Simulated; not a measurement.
# PdPt3Se8: from a guess to a relaxed structure

The task: take a trial cell of PdPt3Se8 to zero force and stress.

Program: an electronic-structure code. Level of theory: DFT PBE, scalar-relativistic, plane waves, PAW. These are calculated values, not measurements.

## (1) The starting structure

It takes space group P-3m1 (No. 164, trigonal). Conventional cell: a = 3.945 Å, b = 3.945 Å, c = 21.452 Å, α = 90.00°, β = 90.00°, γ = 120.00°. Pd (site symmetry -3m) is surrounded by 6 Se at 2.64 Å. Pt (site symmetry 3m) has 6 Se at 2.64 Å as nearest neighbours. Pt (site symmetry -3m) is surrounded by 6 Se at 2.64 Å. Se (site symmetry 3m) has 3 Pd at 2.64 Å as nearest neighbours. Se (site symmetry 3m) has 3 Pt at 2.64 Å as nearest neighbours.

Coordinates:

```xyz
12
Lattice="3.9455 0.0000 0.0000 -1.9727 3.4169 0.0000 0.0000 0.0000 21.4522" Properties=species:S:1:pos:R:3 pbc="T T T"
Pd    0.0000    0.0000    0.0000
Pt    0.0000    0.0000    5.3630
Pt    0.0000    0.0000   10.7261
Pt    0.0000    0.0000   16.0891
Se    0.0000    2.2779    1.3408
Se    0.0000    2.2779    6.7038
Se    0.0000    2.2779   12.0668
Se    0.0000    2.2779   17.4299
Se    1.9727    1.1390    4.0223
Se    1.9727    1.1390    9.3853
Se    1.9727    1.1390   14.7484
Se    1.9727    1.1390   20.1114
```

The start is an ordering of an alloy on its end members' structure types: elements ordered on the sites of the PtSe2 type, Pt/Pd on Pt (P-3m1, No. 164).

## (2) The guess as it stands, on a coarse mesh

input.yaml reads:

```yaml
crystal:
  lattice:
    - [3.94546881, 0.0, 0.0]
    - [-1.97273441, 3.41687622, 0.0]
    - [0.0, 0.0, 21.45215784]
  atoms:
    - { symbol: Pd, position: [0.0, 0.0, 0.0] }
    - { symbol: Pt, position: [0.0, 0.0, 0.25] }
    - { symbol: Pt, position: [0.0, 0.0, 0.5] }
    - { symbol: Pt, position: [0.0, 0.0, 0.75] }
    - { symbol: Se, position: [0.33333333, 0.66666667, 0.0625] }
    - { symbol: Se, position: [0.33333333, 0.66666667, 0.3125] }
    - { symbol: Se, position: [0.33333333, 0.66666667, 0.5625] }
    - { symbol: Se, position: [0.33333333, 0.66666667, 0.8125] }
    - { symbol: Se, position: [0.66666667, 0.33333333, 0.1875] }
    - { symbol: Se, position: [0.66666667, 0.33333333, 0.4375] }
    - { symbol: Se, position: [0.66666667, 0.33333333, 0.6875] }
    - { symbol: Se, position: [0.66666667, 0.33333333, 0.9375] }
basis:
  ecutwfc: 420
kpoints:
  mp_grid: { grid: [6, 6, 1] }
hamiltonian:
  xc: pbe
scf:
  occupations: { method: gaussian, width: 0.1 }
  lower_state_search: "off"
output:
  forces: true
  stress: true
  eigenvalues: true
```

Launch:

```bash
dft run input.yaml --threads 4 --pin off --max-ram 8192MiB --backend cpu --events-out ev --progress --plain --runs-dir out
```

Log, shortened:

```text
Warning: RAYON_NUM_THREADS=4 ignored (pool sized by the plan → 4); use --threads N
[...]
Pseudopotentials: kind: paw
Pseudopotential: Pd, paw, valence charge 18, recommended cutoff 420 eV (normal), Pd.paw
Pseudopotential: Pt, paw, valence charge 18, recommended cutoff 420 eV (normal), Pt.paw
Pseudopotential: Se, paw, valence charge 16, recommended cutoff 420 eV (normal), Se.paw
Functional definition: PBE
[...]
Crystal: 12 atoms, lattice volume = 289.200 Å³
Basis set: ecut = 420 eV, 5711 PW (Γ), exchange–correlation on 54×54×288 points (8 copies of the dense FFT grid, shifted against one another)
Bands: 120, of which v1, the nominal top of the filled ones, is band 100 counted from 1 (99 counted from 0)
[...]
Entropy (-TS):   -0.023990 eV (-1.999 meV/atom)
Fermi energy:    9.750526 eV
[...]
--- Forces (eV/Å), atoms counted from 1 ---
  atom   1  Pd     0.00000000     0.00000000     0.00000000
  atom   2  Pt    -0.00000000     0.00000000     0.01816395
  atom   3  Pt     0.00000000     0.00000000     0.00000000
  atom   4  Pt     0.00000000    -0.00000000    -0.01816395
  atom   5  Se     0.00000000     0.00000000    -0.84186404
  atom   6  Se     0.00000000     0.00000000    -1.07308310
  atom   7  Se     0.00000000     0.00000000    -1.06720677
  atom   8  Se     0.00000000     0.00000000    -0.98829258
[...]
--- Stress (GPa, compression-positive) ---
      -10.504894       0.000000       0.000000
        0.000000     -10.504894      -0.000000
        0.000000      -0.000000      -7.061248
  P = ⅓ Tr σ = -9.3570 GPa (-93.570 kbar)
--- Band table (eV; the first three rows and the last of 7) ---
[...]
```

It took 4.7 s on 4 threads of Intel Xeon at 2.70GHz, shared host; peak memory 1.1 GiB.

The probe gives pressure -9.4 GPa, largest force 1.07 eV/Å, gap on this mesh none (metal). A cheap, loose relaxation comes first.

## (3) Spin check on a coarse mesh

Edit input.yaml of step 2 so:

```diff
@@ -6,6 +6,6 @@
   atoms:
-    - { symbol: Pd, position: [0.0, 0.0, 0.0] }
-    - { symbol: Pt, position: [0.0, 0.0, 0.25] }
-    - { symbol: Pt, position: [0.0, 0.0, 0.5] }
-    - { symbol: Pt, position: [0.0, 0.0, 0.75] }
+    - { symbol: Pd, position: [0.0, 0.0, 0.0], spin: 1.0 }
+    - { symbol: Pt, position: [0.0, 0.0, 0.25], spin: 1.0 }
+    - { symbol: Pt, position: [0.0, 0.0, 0.5], spin: 1.0 }
+    - { symbol: Pt, position: [0.0, 0.0, 0.75], spin: 1.0 }
     - { symbol: Se, position: [0.33333333, 0.66666667, 0.0625] }
@@ -31 +31,4 @@
   eigenvalues: true
+  populations: true
+magnetization:
+  spin_polarized: true
```

Launch:

```bash
dft run input.yaml --threads 4 --pin off --max-ram 8192MiB --backend cpu --events-out ev --progress --plain --runs-dir out
```

Log, shortened:

```text
[...]
SCF converged after 18 iterations
Magnetization: -0.0000 μB (100.0000 up, 100.0000 down)
Absolute magnetization: 0.0000 μB (∫|ρ↑−ρ↓|, with the PAW one-centre terms)
Spin contamination: 0.0000 ħ² per cell (⟨S²⟩ above its minimum at these occupations)
[...]
Free energy (F): -88297.777009 eV
[...]
E sigma→0 (E₀):  -88297.765014 eV
Entropy (-TS):   -0.023990 eV (-1.999 meV/atom)
Fermi energy:    9.750520 eV
[...]
  site symbol       q [e]    m [muB]
     0     Pd     16.9582    -0.0000
     1     Pt     17.5031    -0.0000
     2     Pt     17.5004    -0.0000
     3     Pt     17.5031    -0.0000
     4     Se     16.4080    -0.0000
     5     Se     16.1628    -0.0000
     6     Se     16.1607    -0.0000
     7     Se     16.1459    -0.0000
     8     Se     16.1459    -0.0000
     9     Se     16.1607    -0.0000
    10     Se     16.1628    -0.0000
    11     Se     16.4080    -0.0000
  spilling = 0.003901 (of n_electrons = 200.000000)
```

It took 19 s on 4 threads of Intel Xeon at 2.70GHz, shared host; peak memory 1.2 GiB.

By site:

| atom | Löwdin electrons |
| --- | --- |
| Pd1 | 16.96 |
| Pt2 | 17.50 |
| Pt3 | 17.50 |
| Pt4 | 17.50 |
| Se5 | 16.41 |
| Se6 | 16.16 |
| Se7 | 16.16 |
| Se8 | 16.15 |
| Se9 | 16.15 |
| Se10 | 16.16 |
| Se11 | 16.16 |
| Se12 | 16.41 |

The Löwdin counts miss 0.78 of the 200 electrons, which the atomic orbitals do not span, so they are no charges.

The same cell is solved with trial moments on Pd and Pt. The largest site moment that stays is 0.00 μB and the cell's total 0.00 μB. The workflow keeps spin only above 0.25 μB on a site, so the next run goes without spin.

## (4) A loose first relaxation

Edit input.yaml of step 3 so:

```diff
@@ -6,6 +6,6 @@
   atoms:
-    - { symbol: Pd, position: [0.0, 0.0, 0.0], spin: 1.0 }
-    - { symbol: Pt, position: [0.0, 0.0, 0.25], spin: 1.0 }
-    - { symbol: Pt, position: [0.0, 0.0, 0.5], spin: 1.0 }
-    - { symbol: Pt, position: [0.0, 0.0, 0.75], spin: 1.0 }
+    - { symbol: Pd, position: [0.0, 0.0, 0.0] }
+    - { symbol: Pt, position: [0.0, 0.0, 0.25] }
+    - { symbol: Pt, position: [0.0, 0.0, 0.5] }
+    - { symbol: Pt, position: [0.0, 0.0, 0.75] }
     - { symbol: Se, position: [0.33333333, 0.66666667, 0.0625] }
@@ -31,4 +31,6 @@
   eigenvalues: true
-  populations: true
-magnetization:
-  spin_polarized: true
+relax:
+  adjacent_minimum: "off"
+  f_tol: 0.04
+  max_steps: 70
+  cell: { stress_tol: 0.4 }
```

Launch:

```bash
dft run input.yaml --threads 4 --pin off --max-ram 8192MiB --backend cpu --events-out ev --progress --plain --runs-dir out
```

Log:

```text
Warning: RAYON_NUM_THREADS=4 ignored (pool sized by the plan → 4); use --threads N
Engine: dft, x86_64-unknown-linux-gnu
[... 5 set-up lines as earlier in the session ...]
  parameter kappa = 0.804
  parameter beta = 0.06672455060314922
  exchange = pbe_x(kappa = kappa, mu = beta*pi^2/3)
  correlation = pbe_c(beta = beta)
Crystal: 12 atoms, lattice volume = 289.200 Å³
Basis set: ecut = 420 eV, 5711 PW (Γ), exchange–correlation on 54×54×288 points (8 copies of the dense FFT grid, shifted against one another)
Bands: 120, of which v1, the nominal top of the filled ones, is band 100 counted from 1 (99 counted from 0)
Symmetry: 12 space group operations
Space group: P-3m1 (ITA 164), of the structure as read, at distance tolerance 6.6e-5 Å
k-points: 7 of 36
Non-local potential: Pd, projectors of the file, l = 0: 2, l = 1: 2, l = 2: 2, l = 3: 1
Non-local potential: Pt, projectors of the file, l = 0: 3, l = 1: 2, l = 2: 2, l = 3: 1
Non-local potential: Se, projectors of the file, l = 0: 2, l = 1: 2, l = 2: 3, l = 3: 1
PAW form: soft (Blöchl's): semilocal exchange-correlation on the pseudo side does not see the compensation charge
PAW one-centre angular grid: Pd, 590 points (default); XC on 64 Gauss nodes
PAW one-centre angular grid: Pt, 590 points (default); XC on 64 Gauss nodes
PAW one-centre angular grid: Se, 590 points (default); XC on 64 Gauss nodes
Initial density: superposition of atomic densities (neutral atoms: chi_scale 0, normalization atom), corrected by the library's trained network
Initial wavefunctions: pseudopotential atomic-orbital guess
Functional: x = pbe(κ = 0.804, μ = 0.2195149727645171), c = pbe(β = 0.06672455060314922)
SCF iter   1: F=—  HF=-88297.773950 eV  |F-HF|=—  |Δ(HF+E_count)|=         —  Δρ=2.81e-3  dr2=3.95e-2  ethr=1.77e-3  ⟨swp⟩=5.0  Hψ=2790  notcnv=0  defer=24
preconditioner: auto → LDOS  [metal: Δε(μ)=0.020 eV  Ē_g=9.052 eV  σ=0.100 eV  W_gap=0.11  n_scr=94 (ndim 8)  ℏωp=20.5 eV  f_vac=0.070  D(μ)=4.66/eV (n_scr^D=10)  β→1.0]
SCF iter   2: F=—  HF=-88297.778000 eV  |F-HF|=—  |Δ(HF+E_count)|=   4.05e-3  Δρ=1.38e-3  dr2=1.25e-2  ethr=1.98e-5  ⟨swp⟩=2.0  Hψ=1248  notcnv=0  defer=46
SCF iter   3: F=—  HF=-88297.776907 eV  |F-HF|=—  |Δ(HF+E_count)|=   1.09e-3  Δρ=3.10e-4  dr2=6.75e-4  ethr=6.26e-6  ⟨swp⟩=2.0  Hψ=974  notcnv=0  defer=46
SCF iter   4: F=—  HF=-88297.776897 eV  |F-HF|=—  |Δ(HF+E_count)|=   9.54e-6  Δρ=9.51e-5  dr2=3.28e-4  ethr=3.37e-7  ⟨swp⟩=2.0  Hψ=998  notcnv=0  defer=46
SCF iter   5: F=—  HF=-88297.776893 eV  |F-HF|=—  |Δ(HF+E_count)|=   4.41e-6  Δρ=4.27e-5  dr2=4.28e-5  ethr=1.64e-7  ⟨swp⟩=1.3  Hψ=768  notcnv=0  defer=46
SCF iter   6: F=—  HF=-88297.777009 eV  |F-HF|=—  |Δ(HF+E_count)|=   1.16e-4  Δρ=1.65e-5  dr2=6.67e-6  ethr=2.14e-8  ⟨swp⟩=1.3  Hψ=759  notcnv=0  defer=46
SCF iter   7: F=—  HF=-88297.777009 eV  |F-HF|=—  |Δ(HF+E_count)|=   1.94e-7  Δρ=5.40e-6  dr2=1.60e-7  ethr=3.33e-9  ⟨swp⟩=1.7  Hψ=770  notcnv=0  defer=46
SCF iter   8: F=-88297.777009 eV  HF=-88297.777009 eV  |F-HF|=0.00e0  |Δ(HF+E_count)|=   6.00e-8  Δρ=1.31e-6  dr2=1.36e-8  ethr=5.00e-11  ⟨swp⟩=9.7  Hψ=3641  notcnv=0
SCF 1 converged in 8 iterations: F = -88297.777009 eV  dr2 = 1.36e-8
relax step   1: F+E_penalty+E_count = -88297.77700916 eV  Δ(F+E_penalty+E_count) = +0.000e0 eV  max|allowed force component| = 1.073e0 eV/Å  Δτ_max = 0.0000 Å  P = -9.357 GPa  Ω = 289.200 Å³  (8 SCF iters, dr2 threshold 1.00e-7 eV, accepted)
[... from here on, the SCF cycles and remarks between the steps are left out ...]
relax step   2: F+E_penalty+E_count = -88298.47892355 eV  Δ(F+E_penalty+E_count) = -7.019e-1 eV  max|allowed force component| = 1.126e0 eV/Å  Δτ_max = 0.1001 Å  P = +6.752 GPa  Ω = 254.311 Å³  energy of the carried Pulay correction = +5.455e-3 eV  (8 SCF iters, dr2 threshold 1.20e-6 eV, accepted)
relax step   3: F+E_penalty+E_count = -88298.81882126 eV  Δ(F+E_penalty+E_count) = -3.399e-1 eV  max|allowed force component| = 3.075e-1 eV/Å  Δτ_max = 0.1935 Å  P = -1.011 GPa  Ω = 259.394 Å³  energy of the carried Pulay correction = +4.617e-3 eV  (7 SCF iters, dr2 threshold 1.20e-6 eV, accepted)
relax step   4: F+E_penalty+E_count = -88298.85114134 eV  Δ(F+E_penalty+E_count) = -3.232e-2 eV  max|allowed force component| = 3.360e-2 eV/Å  Δτ_max = 0.1091 Å  P = -0.421 GPa  Ω = 263.987 Å³  energy of the carried Pulay correction = +3.873e-3 eV  (8 SCF iters, dr2 threshold 1.20e-6 eV, accepted)
relax step   5: F+E_penalty+E_count = -88298.85844116 eV  Δ(F+E_penalty+E_count) = -7.300e-3 eV  max|allowed force component| = 2.594e-2 eV/Å  Δτ_max = 0.0245 Å  P = +0.068 GPa  Ω = 264.251 Å³  energy of the carried Pulay correction = +3.831e-3 eV  (6 SCF iters, dr2 threshold 1.20e-6 eV, accepted)
relax step   6: F+E_penalty+E_count = -88298.86600356 eV  Δ(F+E_penalty+E_count) = -7.562e-3 eV  max|allowed force component| = 5.794e-2 eV/Å  Δτ_max = 0.0603 Å  P = +0.493 GPa  Ω = 268.182 Å³  energy of the carried Pulay correction = +3.204e-3 eV  (8 SCF iters, accepted)
relax step   7: F+E_penalty+E_count = -88298.87122617 eV  Δ(F+E_penalty+E_count) = -5.223e-3 eV  max|allowed force component| = 6.946e-2 eV/Å  Δτ_max = 0.0953 Å  P = +0.580 GPa  Ω = 273.963 Å³  energy of the carried Pulay correction = +2.299e-3 eV  (8 SCF iters, dr2 threshold 6.73e-7 eV, accepted)
relax step   8: F+E_penalty+E_count = -88298.87518610 eV  Δ(F+E_penalty+E_count) = -3.960e-3 eV  max|allowed force component| = 1.685e-2 eV/Å  Δτ_max = 0.0685 Å  P = +0.255 GPa  Ω = 278.420 Å³  energy of the carried Pulay correction = +1.614e-3 eV  (7 SCF iters, dr2 threshold 1.04e-6 eV, accepted)
relax step   9: F+E_penalty+E_count = -88298.87708433 eV  Δ(F+E_penalty+E_count) = -1.898e-3 eV  max|allowed force component| = 2.011e-2 eV/Å  Δτ_max = 0.1072 Å  P = +0.100 GPa  Ω = 286.176 Å³  energy of the carried Pulay correction = +4.466e-4 eV  (11 SCF iters, accepted)
relax step  10: F+E_penalty+E_count = -88298.87745816 eV  Δ(F+E_penalty+E_count) = -3.738e-4 eV  max|allowed force component| = 2.008e-2 eV/Å  Δτ_max = 0.0000 Å  P = +0.120 GPa  Ω = 286.176 Å³  stress off target by 1.77e-1 GPa  SCF on the basis re-selected at this cell (its energy is not comparable with the rows above)  (7 SCF iters)
basis re-selected at this cell: Δ(F+E_penalty+E_count) = -3.738e-4 eV, ΔP = +0.020 GPa vs the last step (what re-selecting the basis moved, of the pressure what is left beyond the Pulay correction that the steps carried, after the strain that the cell walked since its last selection, with what the two solves' SCF thresholds leave and, on support functions, any second-order correction that the steps lacked; it is no measure of the basis error at this ecutwfc). The dense FFT grid was sized anew with the basis: this SCF ran on 27×27×160 points, the steps before it on 27×27×144, so part of this shift can come from that change (see relax.cell in the input reference). This SCF's stress stands 1.77e-1 GPa from its target on what of the cell is left free (relax.cell.stress_tol is 4.00e-1 GPa) and its largest allowed force component is 2.01e-2 eV/Å (relax.f_tol is 4.00e-2 eV/Å): within both
SCF converged after 7 iterations
Free energy (F): -88298.877458 eV
Harris-Foulkes:  -88298.877458 eV  (|F-HF|=5.33e-9)
Internal energy: -88298.874274 eV  (E = F + TS)
E sigma→0 (E₀):  -88298.875866 eV
Entropy (-TS):   -0.003184 eV (-0.265 meV/atom)
Fermi energy:    10.198763 eV
--- Per-component energies (eV) ---
  E_band       = -4346.326507
  E_kinetic    = 3363.910937
  E_local      = -34793.553567  (includes V_loc(G=0)·N_el)
  E_nonlocal   = -3945.819721
  E_hartree    = 16191.328952
  E_xc         = -1784.548599
  E_vxc        = -1901.436019  (∫ρ·V_xc dr)
  E_paw        = -47406.550448  (= ΣΔE_a)
  E_vpaw       = 547.914071  (= ΣTr[D̂ρ^β])
  E_aug_tail   = -0.004057  (compensation charges beyond the density's cutoff)
  E_ewald      = -19923.637770
  E_smearing   = -0.003184  (= −TS)
  E_closure    = 0.000000  (closes the sum)
  Σ components = -88298.877458   (vs F -88298.877458, Δ=0.00e0)
--- Forces (eV/Å), atoms counted from 1 ---
  atom   1  Pd     0.00000000     0.00000000     0.00000000
  atom   2  Pt     0.00000000     0.00000000     0.01625358
  atom   3  Pt     0.00000000     0.00000000     0.00000000
  atom   4  Pt     0.00000000    -0.00000000    -0.01625358
  atom   5  Se     0.00000000    -0.00000000     0.01125749
  atom   6  Se     0.00000000    -0.00000000     0.01066756
  atom   7  Se     0.00000000    -0.00000000     0.02007760
  atom   8  Se     0.00000000    -0.00000000     0.02001837
  atom   9  Se    -0.00000000     0.00000000    -0.02001837
  atom  10  Se    -0.00000000     0.00000000    -0.02007760
  atom  11  Se    -0.00000000     0.00000000    -0.01066756
  atom  12  Se    -0.00000000     0.00000000    -0.01125749
  max |Σ_I F_I| component: 6.94e-18 eV/Å
--- Stress (GPa, compression-positive) ---
        0.091650      -0.000000      -0.000000
       -0.000000       0.091650      -0.000000
        0.000000      -0.000000       0.177417
  P = ⅓ Tr σ = 0.1202 GPa (1.202 kbar)
--- Band table (eV; the first three rows and the last of 7) ---
  k-point 0: bands = ["-89.1121", "-89.1093", "-89.1093", "-75.4410", "-43.3446", "-43.3446", "-43.3417", "-43.3417", "-43.3417", "-43.3417", "-43.2581", "-43.2581", "-43.2536", "-41.1711", "-41.1711", "-41.0928", "-38.1667", "-38.1667", "-38.1667", "-38.1667", "-38.1454", "-38.1454", "-38.1454", "-38.1454", "-38.1369", "-38.1369", "-38.0703", "-38.0703", "-38.0699", "-38.0699", "-38.0699", "-38.0699", "-38.0688", "-38.0688", "-38.0385", "-38.0385", "-38.0385", "-38.0385", "-38.0358", "-38.0358", "-38.0331", "-38.0331", "-38.0266", "-38.0266", "-38.0214", "-38.0211", "-37.9708", "-37.9708", "-37.9682", "-37.9680", "-37.9680", "-37.9678", "-37.9676", "-37.9676", "-37.9666", "-37.9666", "-4.7280", "-4.6978", "-4.6350", "-4.1884", "-3.0746", "-2.8869", "-2.8444", "-2.5437", "3.9505", "4.2312", "4.2312", "4.2316", "4.2316", "4.2430", "4.2430", "4.2454", "4.3453", "4.6913", "4.6913", "4.9823", "6.4911", "6.4911", "6.4914", "6.4914", "6.5001", "6.5001", "6.5521", "6.5521", "7.7824", "7.8189", "7.9336", "7.9941", "8.3712", "9.0346", "9.1326", "9.1326", "9.1636", "9.1636", "9.2186", "9.2186", "9.2680", "9.4647", "9.4647", "10.1395", "11.5619", "11.5619", "12.1340", "12.1340", "12.1476", "12.1476", "12.2214", "12.2214", "13.9662", "14.4891", "14.6361", "14.6574", "14.9141", "15.0645", "15.1411", "16.1818", "17.4327", "17.4327", "17.4982", "17.4982"]
[... 3 lines left out ...]
--- Relaxed structure (9 steps of the walk, 9 accepted, 1 SCFs on fresh bases) ---
  F+E_penalty+E_count = -88298.87745816 eV   max|allowed force component| = 2.008e-2 eV/Å   (the final SCF, on the basis selected at the relaxed cell)
  cell:  # Å, volume = 286.1764 Å³
    - [3.7661359925636906, 2.7555401459274944e-9, -1.0260905143903889e-17]
    - [-1.8830679986682135, 3.261569442289308, -5.1304525762862344e-18]
    - [-5.579021584503479e-17, -6.442099239501392e-17, 23.29759870998789]
  atoms:
    - { symbol: Pd, position: [-3.4607765716478737e-34, 4.203906315172133e-34, 3.5546798306676607e-19] }
    - { symbol: Pt, position: [1.1022920287514351e-17, 8.818336232246517e-18, 0.23102307043437223] }
    - { symbol: Pt, position: [-1.5407439555097887e-33, 0.0, 0.49999999999999994] }
    - { symbol: Pt, position: [-1.1022920287514362e-17, -8.81833623224652e-18, 0.7689769295656275] }
    - { symbol: Se, position: [0.3333333333333332, 0.6666666666666664, 0.055595226428646935] }
    - { symbol: Se, position: [0.3333333333333332, 0.6666666666666664, 0.2870499522366616] }
    - { symbol: Se, position: [0.3333333333333332, 0.6666666666666664, 0.555634429418869] }
    - { symbol: Se, position: [0.3333333333333332, 0.6666666666666664, 0.8244433255563534] }
    - { symbol: Se, position: [0.6666666666666665, 0.33333333333333326, 0.17555667444364648] }
    - { symbol: Se, position: [0.6666666666666665, 0.33333333333333326, 0.4443655705811308] }
    - { symbol: Se, position: [0.6666666666666665, 0.33333333333333326, 0.7129500477633381] }
    - { symbol: Se, position: [0.6666666666666665, 0.33333333333333326, 0.944404773571353] }
```

Run time: 69 s. Hardware: 4 threads of Intel Xeon at 2.70GHz, shared host; peak memory 1.1 GiB.

Step by step:

| step | energy from step 1 (eV/cell) | largest force component (eV/Å) | pressure (GPa) | volume (Å³) |
| --- | --- | --- | --- | --- |
| 1 | 0.0000 | 1.0731 | -9.36 | 289.20 |
| 2 | -0.7019 | 1.1257 | 6.75 | 254.31 |
| 3 | -1.0418 | 0.3075 | -1.01 | 259.39 |
| 4 | -1.0741 | 0.0336 | -0.42 | 263.99 |
| 5 | -1.0814 | 0.0259 | 0.07 | 264.25 |
| 6 | -1.0890 | 0.0579 | 0.49 | 268.18 |
| 7 | -1.0942 | 0.0695 | 0.58 | 273.96 |
| 8 | -1.0982 | 0.0168 | 0.26 | 278.42 |
| 9 | -1.1001 | 0.0201 | 0.10 | 286.18 |
| 10 | -1.1004 | 0.0201 | 0.12 | 286.18 |

Step 1 is the start. Step 10 repeats the geometry before it on a plane-wave basis chosen anew for that cell, so its energy need not be comparable with the rows above.

|  | before | after | change |
| --- | --- | --- | --- |
| a (Å) | 3.945 | 3.766 | -4.5 % |
| b (Å) | 3.945 | 3.766 | -4.5 % |
| c (Å) | 21.452 | 23.298 | +8.6 % |
| volume (Å³/atom) | 24.10 | 23.85 | -1.0 % |
| shortest distance (Å) | 2.643 | 2.529 | -4.3 % |
| space group (0.01 Å) | P-3m1 | P-3m1 | same |

Forces and stress were held to the start's 12 operations: a distortion of lower symmetry was not tested.

(Continued in part 2 of 3.)
